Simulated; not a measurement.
Working through vertical energies of changing the electron count of CH3Cl3Si, SMILES C[Si](Cl)(Cl)Cl

With the program, Python API.

At the Python prompt:
```pycon
>>> import dft as az
>>> BASIS_SET = "cc-pVDZ"
>>> FUNCTIONAL = "hf"
>>> def total_energy(molecule, charge=0, unpaired=0):
...     calc = molecule.calculation().basis(gaussian=BASIS_SET).functional(FUNCTIONAL)
...     if charge:
...         calc = calc.charge(charge)
...     if unpaired:
...         calc = calc.spin("collinear", total=unpaired)
...     report = calc.run(threads=1).report
...     if report["published_state_doubts"]:
...         print("  doubts:", report["published_state_doubts"])
...     return report["free_energy_ev"]
...
>>> GEOMETRY = """
... C    -0.69760   -0.32350    0.70220
... Si    0.53710    0.19320   -0.51960
... Cl    2.32030   -0.62010   -0.07910
... Cl    0.14810   -0.40140   -2.41210
... Cl    0.80880    2.20930   -0.61440
... H    -0.88420   -1.34820    0.72610
... H    -0.46280    0.05290    1.70640
... H    -1.67760    0.18060    0.43470
... """
>>> mol = az.Crystal.molecule()
>>> for line in GEOMETRY.strip().splitlines():
...     symbol, *xyz = line.split()
...     mol = mol.atom(symbol, [float(v) for v in xyz])
...
>>> # delta-SCF style differences, no relaxation
>>> parent = total_energy(mol, 0, 0)
>>> cation = total_energy(mol, 1, 1)
>>> print(f"E(N)   = {parent:.5f} eV")
E(N)   = -46455.95515 eV
>>> print(f"E(N-1) = {cation:.5f} eV  (1 unpaired)")
E(N-1) = -46444.80490 eV  (1 unpaired)
>>> print(f"vertical ionisation energy {cation - parent:.3f} eV")
vertical ionisation energy 11.150 eV
```

At this unrelaxed geometry removing an electron costs 11.15 eV.

What to keep in mind:
- Total energies depend on the basis set; only differences at equal settings carry meaning.
- The geometry is a force-field or estimated start, not a minimum of this method, and the basis set is short of its limit. All parts are taken at fixed geometry, without zero-point energy. At an unrelaxed start these energies can be a whole eV from those at the minimum, and a small affinity can change sign.
- Hartree-Fock leaves correlation out, so bond, atomisation and ionisation energies come out well too low.
- Wall time of the script: 38 s on 1 thread of Arm Neoverse V2 (shared host), peak memory 0.45 GiB.
